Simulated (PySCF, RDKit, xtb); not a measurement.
**Solving AlSiN2, step by step**

Only the formula AlSiN2 is given (odd number of electrons). Aim: find the structure of lowest free energy at 298.15 K, then its properties.

The funnel: GFN2-xTB relaxations, single points with a density functional, relaxations at PBE0-D4/def2-SVP, harmonic vibrations (at GFN2-xTB), and a last energy at a higher level. All values are calculated.

2 further runs of the same task are left out: 1 that didn't finish, 1 set aside as unsound or not needed.

## (1) Possible bonding patterns

A program enumerates the bonding patterns with one Lewis structure each (two rings at most, one unusual centre or charged pair), with their diastereomers. O–O, O–halogen and N–halogen bonds and N–N–N chains are not drawn. That gives 10 candidates, of which 1 could not be built in three dimensions.

```
label                 SMILES     spin
 c125      N1=[Si]2[Al][N]12  doublet
 c216   [Al]1[N@]2[Si][N@]12  doublet
 c460  [N-]1[N+]2=[Si][Al]12  doublet
 c501    [N]1[Al]2[N]=[Si]12  doublet
 c542    [N]=[si]1[n-][Al+]1  doublet
 c652          [Al][Si]1N=N1  doublet
 c710       [N]=[Si]=[N][Al]  doublet
 c725        [Al][N]1N=[Si]1  doublet
 c931     [N]1=[Si]=[N][Al]1  doublet
```

Candidates are built by distance geometry, with a force field where one applies, in up to four conformers (letters a to d). 10 starts with atoms placed at random are added, to find patterns that the rules miss.

## (2) Search with GFN2-xTB

All 28 starts are relaxed the same way. One of them, c542a (enumerated, embedded by distance geometry and UFF), in full:

start.xyz reads:

```xyz
4
c542a
Al    -0.028253     2.424282     1.092219
N     -1.986916     2.003220     3.845739
N     -1.694360     1.989297     0.564257
Si    -1.457341     2.130202     2.326052
```

On the command line:

```console
xtb start.xyz --gfn 2 --opt --uhf 1
```

The program printed, shortened:

```text
* xtb version 6.7.1
[...]
          :  # basis functions                  28          :
[...]
          :  # electrons                        17          :
[...]
          :  Hamiltonian                  GFN2-xTB          :
[...]
          :  net charge                          0          :
          :  unpaired electrons                  1          :
[...]
   *** convergence criteria satisfied after 27 iterations ***
[...]
   *** GEOMETRY OPTIMIZATION CONVERGED AFTER 21 ITERATIONS ***
[...]
   *** convergence criteria satisfied after 4 iterations ***
[...]
         ::                     SUMMARY                     ::
         :::::::::::::::::::::::::::::::::::::::::::::::::::::
         :: total energy              -8.540746235423 Eh    ::
         :: gradient norm              0.000910910398 Eh/a0 ::
         :: HOMO-LUMO gap              3.262827235037 eV    ::
         ::.................................................::
         :: SCC energy                -8.636424110600 Eh    ::
         :: -> isotropic ES            0.033960492822 Eh    ::
         :: -> anisotropic ES          0.024959870161 Eh    ::
         :: -> anisotropic XC         -0.037507940985 Eh    ::
         :: -> dispersion             -0.003181816527 Eh    ::
         :: repulsion energy           0.095677875177 Eh    ::
         :: add. restraining           0.000000000000 Eh    ::
         :: total charge              -0.000000000000 e     ::
         :::::::::::::::::::::::::::::::::::::::::::::::::::::
[...]
         9        1.3332           -0.3504209              -9.5354 (HOMO)
        10                         -0.2305142              -6.2726 (LUMO)
[...]
     #   Z          covCN         q      C6AA      α(0)
     1  13          0.826     0.289   367.365    49.975
     2   7          0.822    -0.314    28.624     7.788
     3   7          1.606    -0.356    29.669     8.014
     4  14          1.685     0.381   185.801    28.979
[...]
     #   Z sym  total        # sym  WBO       # sym  WBO       # sym  WBO
 ---------------------------------------------------------------------------
     1  13      1.810 --     3      1.479     4      0.217     2      0.114
     2   7      2.580 --     4      2.338     3      0.128     1      0.114
     3   7      3.279 --     4      1.672     1      1.479     2      0.128
     4  14      4.226 --     2      2.338     3      1.672     1      0.217
 ---------------------------------------------------------------------------
[...]
molecular dipole:
                 x           y           z       tot (Debye)
 q only:        0.958       0.200      -1.369
   full:        1.394       0.292      -1.996       6.232
molecular quadrupole (traceless):
[...]
          | TOTAL ENERGY               -8.540746235423 Eh   |
          | GRADIENT NORM               0.000910910398 Eh/α |
          | HOMO-LUMO GAP               3.262827235037 eV   |
           -------------------------------------------------
[...]
```

## (3) The minima found

28 of the 28 relaxations converged; the search merged 21 into others by its test of bonds and energy. 7 distinct structures remain:

```
label             start          SMILES after     spin  energy (kcal/mol)           note
 c919  random and drawn      [N]=[Si]=[N][Al]  doublet                0.0               
 c275            random      [N][Al][N][Si] ‡  doublet                6.0               
c216a  drawn and random  [Al]1[N@]2[Si][N@]12  doublet               12.6               
 c557            random    [N]1[N][Si][Al]1 ‡  doublet               20.9               
c931a  drawn and random    [N]1[Al][N][Si]1 ‡  doublet               25.1               
c652b             drawn     N1=[Si]2[Al][N]12  doublet               27.0  bonds changed
c725a             drawn       [Al][N]1N=[Si]1  doublet               31.3
```

‡ marks the bonded skeleton alone, with all bonds drawn single: no Lewis structure was assigned that passes a check against the bond lengths.

GFN2-xTB has no spin polarisation, so it can't rank spin states and is rough for open shells.

## (4) Screening with a density functional

A choice of the minima (the low ones first, few conformers of a pattern, up to a cap) and the lowest that fell apart get a single point at r2SCAN-D4/def2-SVP on the tight-binding geometry, and one at HF/STO-3G for comparison. The first, c919:

job.py reads:

```python
from pyscf import gto, dft

mol = gto.M(
    atom=[
    ('Al', (1.388345, 2.201245, 0.946390)),
    ('N', (0.525059, 0.825276, 0.311750)),
    ('N', (-1.571298, -1.292924, -0.917946)),
    ('Si', (-0.579386, -0.212007, -0.315754)),
],
    verbose=3,
    spin=1,
    basis='def2-svp',
    max_memory=3720,
)

calc0 = dft.UKS(mol, xc='r2scan')
calc0 = calc0.density_fit(auxbasis='def2-universal-jkfit')
calc0.conv_tol = 1e-09
calc0.grids.level = 3
calc0.max_cycle = 100
calc0.disp = 'd4'
calc0.kernel()
if not calc0.converged:
    calc0 = calc0.newton().run(calc0.mo_coeff, calc0.mo_occ)
for _ in range(3):
    mo, _, stable, _ = calc0.stability(return_status=True)
    if stable:
        break
    calc0.kernel(calc0.make_rdm1(mo, calc0.mo_occ))

energy = calc0.e_tot
print('Final energy', energy)
```

On the command line:

```console
OMP_NUM_THREADS=2 python job.py
```

The program printed:

```text
WARN: HOMO -0.220275551197508 >= LUMO -0.220275551197505

WARN: HOMO -0.170355128778918 >= LUMO -0.169936418451562

converged SCF energy = -640.941442527754  <S^2> = 0.78999026  2S+1 = 2.0395983
<class 'pyscf.df.df_jk.DFUKS'> wavefunction is stable in the internal stability analysis
Final energy -640.9414425277545
```

Wall time 40 s (2 threads of Arm Neoverse V2, shared host); peak memory 0.45 GiB.

Relative energies in kcal/mol, each column from its lowest structure that stays in one piece:

```
label                SMILES     spin  GFN2-xTB  HF/STO-3G  r2SCAN-D4/def2-SVP
c216a  [Al]1[N@]2[Si][N@]12  doublet      12.6        0.0                 0.0
 c557    [N]1[N][Si][Al]1 ‡  doublet      20.9       33.5                 4.9
 c275      [N][Al][N][Si] ‡  doublet       6.0       50.4                13.1
 c919      [N]=[Si]=[N][Al]  doublet       0.0       69.1                19.1
```

‡ marks the bonded skeleton alone, with all bonds drawn single: no Lewis structure was assigned that passes a check against the bond lengths.

## (5) Refinement at PBE0-D4/def2-SVP

4 candidates are relaxed at PBE0-D4/def2-SVP (chosen among the lowest in one piece). The first, c216a:

run.py reads:

```python
from pyscf import gto, dft
from pyscf.geomopt.geometric_solver import kernel as optimise

mol = gto.Mole()
mol.atom = [
    ('Al', (-2.247861, 0.908255, 1.420360)),
    ('N', (-1.404344, 2.554833, 1.372202)),
    ('N', (-1.102170, 1.781841, 2.582723)),
    ('Si', (-0.336531, 3.330206, 2.490090)),
]
mol.verbose = 3
mol.spin = 1
mol.max_memory = 3720
mol.basis = 'def2-svp'
mol.build()

ks = dft.UKS(mol)
ks.xc = 'pbe0'
ks = ks.density_fit(auxbasis='def2-universal-jkfit')
ks.conv_tol = 1e-09
ks.max_cycle = 100
ks.grids.level = 3
ks.disp = 'd4'
converged, mol_eq = optimise(ks, maxsteps=120, convergence_set='GAU')
print('converged:', converged)
print(mol_eq.tostring())

ks.reset(mol_eq)
mol = mol_eq
ks.kernel()
if not ks.converged:
    ks = ks.newton().run(ks.mo_coeff, ks.mo_occ)
e_tot = ks.e_tot
print(f'total energy: {e_tot:.8f} hartree')
```

On the command line:

```console
OMP_NUM_THREADS=2 python run.py
```

The program printed:

```text
#|     Arguments passed to driver run_optimizer():      |#
convergence_set           GAU
maxiter                   120
----------------------------------------------------------
Custom engine selected.
Bonds will be generated from interatomic distances less than 1.20 times sum of covalent radii
12 internal coordinates being used (instead of 12 Cartesians)
Internal coordinate system (atoms numbered from 1):
Distance 1-2
Distance 1-3
Distance 2-3
Distance 2-4
Distance 3-4
Angle 2-1-3
Angle 1-2-4
Angle 3-2-4
Angle 1-3-4
Angle 2-3-4
Angle 2-4-3
Out-of-Plane 2-1-3-4
Out-of-Plane 3-1-2-4
Dihedral 3-1-2-4
Dihedral 2-1-3-4
Dihedral 1-2-3-4
Dihedral 4-2-3-1
Dihedral 1-2-4-3
Dihedral 1-3-4-2
Translation-X 1-4
Translation-Y 1-4
Translation-Z 1-4
Rotation-A 1-4
Rotation-B 1-4
Rotation-C 1-4
> ===== Optimization Info: ====
> Job type: Energy minimization
> Maximum number of optimization cycles: 120
> Initial / maximum trust radius (Angstrom): 0.100 / 0.300
> Convergence Criteria:
> Will converge when all 5 criteria are reached:
>  |Delta-E| < 1.00e-06
>  RMS-Grad  < 3.00e-04
>  Max-Grad  < 4.50e-04
>  RMS-Disp  < 1.20e-03
>  Max-Disp  < 1.80e-03
> === End Optimization Info ===

Geometry optimization cycle 1
Cartesian coordinates (Angstrom)
 Atom        New coordinates             dX        dY        dZ
  Al  -2.247861   0.908255   1.420360    0.000000  0.000000 -0.000000
   N  -1.404344   2.554833   1.372202    0.000000  0.000000  0.000000
   N  -1.102170   1.781841   2.582723    0.000000 -0.000000  0.000000
  Si  -0.336531   3.330206   2.490090    0.000000  0.000000  0.000000

WARN: Mole.unit (angstrom) is changed to Bohr

WARN: HOMO -0.205099837342492 >= LUMO -0.205099837342492

converged SCF energy = -640.73015555119  <S^2> = 0.76657648  2S+1 = 2.0165084
--------------- DFUKS_Scanner gradients ---------------
         x                y                z
0 Al     0.0375011079     0.0475480919     0.0209703643
1 N    -0.0088079736    -0.0237019850     0.0063096857
2 N    -0.0153516493    -0.0069388836    -0.0198128929
3 Si    -0.0133483258    -0.0168886766    -0.0074972130
----------------------------------------------
cycle 1: E = -640.730155551  dE = -640.73  norm(grad) = 0.0773439
Step    0 : Gradient = 3.867e-02/6.409e-02 (rms/max) Energy = -640.7301555512
Hessian Eigenvalues: 2.89281e-02 5.00000e-02 5.00000e-02 ... 2.92867e-01 3.13524e-01 3.33741e-01

Geometry optimization cycle 2
Cartesian coordinates (Angstrom)
 Atom        New coordinates             dX        dY        dZ
  Al  -2.287562   0.857763   1.398239   -0.039701 -0.050492 -0.022121
   N  -1.395399   2.568014   1.375959    0.008945  0.013181  0.003757
   N  -1.092093   1.792219   2.590127    0.010077  0.010378  0.007404
  Si  -0.315563   3.356354   2.502323    0.020968  0.026148  0.012233
converged SCF energy = -640.737510402589  <S^2> = 0.76859507  2S+1 = 2.0185094
--------------- DFUKS_Scanner gradients ---------------
         x                y                z
0 Al     0.0137696892     0.0174599781     0.0076992211
1 N    -0.0047812915    -0.0093612413     0.0002423434
2 N    -0.0065296012    -0.0049846854    -0.0065667322
3 Si    -0.0024616190    -0.0030984793    -0.0014021929
----------------------------------------------
cycle 2: E = -640.737510403  dE = -0.00735485  norm(grad) = 0.0281517
Step    1 : Displace = 4.006e-02/6.793e-02 (rms/max) Trust = 1.000e-01 (=) Grad = 1.408e-02/2.353e-02 (rms/max) E (change) = -640.7375104026 (-7.355e-03) Quality = 1.316
Hessian Eigenvalues: 2.89281e-02 4.99994e-02 5.00000e-02 ... 2.92867e-01 3.14193e-01 3.35448e-01

Geometry optimization cycle 3
Cartesian coordinates (Angstrom)
 Atom        New coordinates             dX        dY        dZ
  Al  -2.309446   0.829726   1.386259   -0.021884 -0.028037 -0.011979
   N  -1.389369   2.576036   1.379705    0.006031  0.008022  0.003747
   N  -1.085549   1.799536   2.594230    0.006544  0.007317  0.004103
  Si  -0.306067   3.368032   2.508246    0.009496  0.011677  0.005923
converged SCF energy = -640.738853614465  <S^2> = 0.76955459  2S+1 = 2.0194599
--------------- DFUKS_Scanner gradients ---------------
         x                y                z
0 Al     0.0035852375     0.0045509308     0.0019996988
1 N    -0.0020417406    -0.0027792405    -0.0010224086
2 N    -0.0021687056    -0.0025674623    -0.0013310698
3 Si     0.0006249051     0.0008058164     0.0003313865
----------------------------------------------
cycle 3: E = -640.738853614  dE = -0.00134321  norm(grad) = 0.00804478
Step    2 : Displace = 2.178e-02/3.751e-02 (rms/max) Trust = 1.414e-01 (+) Grad = 4.022e-03/6.129e-03 (rms/max) E (change) = -640.7388536145 (-1.343e-03) Quality = 1.224
Hessian Eigenvalues: 2.89281e-02 4.99951e-02 5.00000e-02 ... 2.92867e-01 3.15586e-01 3.38297e-01

Geometry optimization cycle 4
Cartesian coordinates (Angstrom)
 Atom        New coordinates             dX        dY        dZ
  Al  -2.316720   0.820249   1.382482   -0.007274 -0.009477 -0.003777
   N  -1.386929   2.579066   1.381860    0.002439  0.003030  0.002155
   N  -1.082855   1.802676   2.595650    0.002694  0.003140  0.001420
  Si  -0.303886   3.370648   2.509928    0.002181  0.002616  0.001682
converged SCF energy = -640.738966152491  <S^2> = 0.76976226  2S+1 = 2.0196656
--------------- DFUKS_Scanner gradients ---------------
         x                y                z
0 Al     0.0005263957     0.0006737617     0.0002873210
1 N    -0.0005435464    -0.0005114605    -0.0005144699
2 N    -0.0004740975    -0.0007868231    -0.0000547773
3 Si     0.0004923082     0.0006326622     0.0002619669
----------------------------------------------
cycle 4: E = -640.738966152  dE = -0.000112538  norm(grad) = 0.00178702
Step    3 : Displace = 7.238e-03/1.252e-02 (rms/max) Trust = 2.000e-01 (+) Grad = 8.935e-04/9.202e-04 (rms/max) E (change) = -640.7389661525 (-1.125e-04) Quality = 1.143
Hessian Eigenvalues: 2.89281e-02 4.99557e-02 5.00000e-02 ... 2.92866e-01 3.14702e-01 3.35117e-01

Geometry optimization cycle 5
Cartesian coordinates (Angstrom)
 Atom        New coordinates             dX        dY        dZ
  Al  -2.317905   0.818558   1.382072   -0.001185 -0.001691 -0.000410
   N  -1.386505   2.579652   1.382683    0.000425  0.000586  0.000822
   N  -1.082184   1.803309   2.595983    0.000671  0.000633  0.000333
  Si  -0.303845   3.370665   2.510276    0.000041  0.000017  0.000348
converged SCF energy = -640.73896978578  <S^2> = 0.76976169  2S+1 = 2.019665
--------------- DFUKS_Scanner gradients ---------------
         x                y                z
0 Al     0.0000139426     0.0000235855     0.0000008879
1 N    -0.0000803623    -0.0000419546    -0.0001482623
2 N    -0.0000684109    -0.0001511061     0.0000615355
3 Si     0.0001360740     0.0001771619     0.0000663120
----------------------------------------------
cycle 5: E = -640.738969786  dE = -3.63329e-06  norm(grad) = 0.000341396
Step    4 : Displace = 1.253e-03/2.080e-03 (rms/max) Trust = 2.828e-01 (+) Grad = 1.707e-04/2.330e-04 (rms/max) E (change) = -640.7389697858 (-3.633e-06) Quality = 1.084
Hessian Eigenvalues: 2.89281e-02 4.92379e-02 5.00000e-02 ... 2.92758e-01 2.99050e-01 3.23603e-01

Geometry optimization cycle 6
Cartesian coordinates (Angstrom)
 Atom        New coordinates             dX        dY        dZ
  Al  -2.317926   0.818370   1.382288   -0.000022 -0.000188  0.000216
   N  -1.386589   2.579676   1.383070   -0.000085  0.000023  0.000387
   N  -1.082011   1.803269   2.596121    0.000173 -0.000040  0.000138
  Si  -0.303970   3.370500   2.510473   -0.000126 -0.000165  0.000197
converged SCF energy = -640.738969865217  <S^2> = 0.76975106  2S+1 = 2.0196545
--------------- DFUKS_Scanner gradients ---------------
         x                y                z
0 Al    -0.0000138269    -0.0000114231    -0.0000148441
1 N     0.0000060001     0.0000021773    -0.0000413215
2 N    -0.0000160130    -0.0000200071     0.0000329094
3 Si     0.0000250268     0.0000368775     0.0000037401
----------------------------------------------
cycle 6: E = -640.738969865  dE = -7.94372e-08  norm(grad) = 7.76546e-05
Step    5 : Displace = 1.155e-04/1.311e-04 (rms/max) Trust = 3.000e-01 (+) Grad = 3.883e-05/4.472e-05 (rms/max) E (change) = -640.7389698652 (-7.944e-08) Quality = 0.972
Hessian Eigenvalues: 2.89281e-02 4.92379e-02 5.00000e-02 ... 2.92758e-01 2.99050e-01 3.23603e-01
Converged! =D

converged: True
Al         -2.31792630        0.81836984        1.38228777
N          -1.38658917        2.57967562        1.38306956
N          -1.08201129        1.80326865        2.59612095
Si         -0.30397025        3.37049998        2.51047339

WARN: HOMO -0.190745004665331 >= LUMO -0.190745004665333

converged SCF energy = -640.738969865272  <S^2> = 0.76975071  2S+1 = 2.0196541
total energy: -640.73896987 hartree
```

It took 22 s on 2 threads of Arm Neoverse V2, shared host; peak memory 0.67 GiB.

Energy change by step (eV): 0.0000, -0.2001, -0.2367, -0.2397, -0.2398, -0.2398.

After the run. Bond lengths: Al1–N2 1.992 Å, Al1–N3 1.993 Å, N2–N3 1.472 Å, N2–Si4 1.752 Å, N3–Si4 1.752 Å. Angles: Al1–N2–N3 68.3°, Al1–N2–Si4 133.5°, N3–N2–Si4 65.2°, N2–Al1–N3 43.4°, Al1–N3–N2 68.3°, Al1–N3–Si4 133.5°, N2–N3–Si4 65.2°, N2–Si4–N3 49.7°.

## (6) After refinement

```
label     spin  r2SCAN-D4/def2-SVP (kcal/mol)  PBE0-D4/def2-SVP, relaxed (kcal/mol)  time
 c557  doublet                            4.9                                   0.0  49 s
c216a  doublet                            0.0                                   4.5  22 s
 c275  doublet                           13.1                                  29.5  18 s
 c919  doublet                           19.1                                  33.0  52 s
```

c557: Bond lengths: Al1–N3 2.118 Å, N2–N3 1.213 Å, N2–Si4 1.700 Å. Angles: Al1–N3–N2 74.7°, N3–N2–Si4 163.5°.

c216a: Bond lengths: Al1–N2 1.992 Å, Al1–N3 1.993 Å, N2–N3 1.472 Å, N2–Si4 1.752 Å, N3–Si4 1.752 Å. Angles: Al1–N2–N3 68.3°, Al1–N2–Si4 133.5°, N3–N2–Si4 65.2°, N2–Al1–N3 43.4°, Al1–N3–N2 68.3°, Al1–N3–Si4 133.5°, N2–N3–Si4 65.2°, N2–Si4–N3 49.7°.

c275: Bond lengths: Al1–N2 1.764 Å, Al1–N3 1.740 Å, N2–Si4 1.582 Å. Angles: Al1–N2–Si4 179.9°, N2–Al1–N3 180.0°.

c919: Bond lengths: Al1–N2 1.804 Å, N2–Si4 1.582 Å, N3–Si4 1.644 Å. Angles: Al1–N2–Si4 179.6°, N2–Si4–N3 180.0°.

## (7) Vibrations and thermal terms

The lowest few go on as finalists (c919 drops out). In this search the thermal terms come from GFN2-xTB at its own nearest minimum. The first, c557:

start.xyz reads:

```xyz
4
c557
Al     0.656717     0.482494     1.269385
N     -0.446241    -0.650086    -0.180874
N      0.726433    -0.935007    -0.302320
Si    -1.911263     0.036688     0.340550
```

On the command line:

```console
xtb start.xyz --gfn 2 --ohess tight --uhf 1
```

The program printed, shortened:

```text
* xtb version 6.7.1
[...]
          :  # basis functions                  28          :
[...]
          :  # electrons                        17          :
[...]
          :  Hamiltonian                  GFN2-xTB          :
[...]
          :  net charge                          0          :
          :  unpaired electrons                  1          :
[...]
   *** convergence criteria satisfied after 18 iterations ***
[...]
   *** GEOMETRY OPTIMIZATION CONVERGED AFTER 11 ITERATIONS ***
[...]
   *** convergence criteria satisfied after 3 iterations ***
[...]
         ::                     SUMMARY                     ::
         :::::::::::::::::::::::::::::::::::::::::::::::::::::
         :: total energy              -8.507421655724 Eh    ::
         :: gradient norm              0.000522901041 Eh/a0 ::
         :: HOMO-LUMO gap              1.388717300650 eV    ::
         ::.................................................::
         :: SCC energy                -8.569678668305 Eh    ::
         :: -> isotropic ES            0.022894194335 Eh    ::
         :: -> anisotropic ES          0.000787747998 Eh    ::
         :: -> anisotropic XC          0.001181971070 Eh    ::
         :: -> dispersion             -0.002641772369 Eh    ::
         :: repulsion energy           0.062257012581 Eh    ::
         :: add. restraining           0.000000000000 Eh    ::
         :: total charge               0.000000000001 e     ::
         :::::::::::::::::::::::::::::::::::::::::::::::::::::
[...]
         9        1.3336           -0.2940259              -8.0009 (HOMO)
        10                         -0.2429915              -6.6121 (LUMO)
[...]
     #   Z          covCN         q      C6AA      α(0)
     1  13          2.343     0.188   109.039    22.118
     2   7          2.485    -0.235    26.217     7.604
     3   7          1.795    -0.273    27.906     7.825
     4  14          1.730     0.320   188.348    29.170
[...]
molecular dipole:
                 x           y           z       tot (Debye)
 q only:       -1.012       0.952       0.894
   full:       -1.064       1.063       1.008       4.601
molecular quadrupole (traceless):
[...]
          | TOTAL ENERGY               -8.507421655732 Eh   |
          | TOTAL ENTHALPY             -8.493906382232 Eh   |
          | TOTAL FREE ENERGY          -8.527497332281 Eh   |
          | GRADIENT NORM               0.000522799057 Eh/α |
[...]
```

## (8) Zero-point energy and free-energy terms

As xtb prints them, at 298.15 K, with its own treatment of low modes:

```
label                SMILES     spin  lowest mode (cm⁻¹)  zero-point (kcal/mol)  G − E (kcal/mol)
 c557    [N]1[N][Si][Al]1 ‡  doublet                 116                    5.0             -12.6
c216a  [Al]1[N@]2[Si][N@]12  doublet                  99                    5.0             -11.9
 c275      [N][Al][N][Si] ‡  doublet                 118                    5.2             -11.3
```

‡ marks the bonded skeleton alone, with all bonds drawn single: no Lewis structure was assigned that passes a check against the bond lengths.

(Part 1 of 2 ends here.)
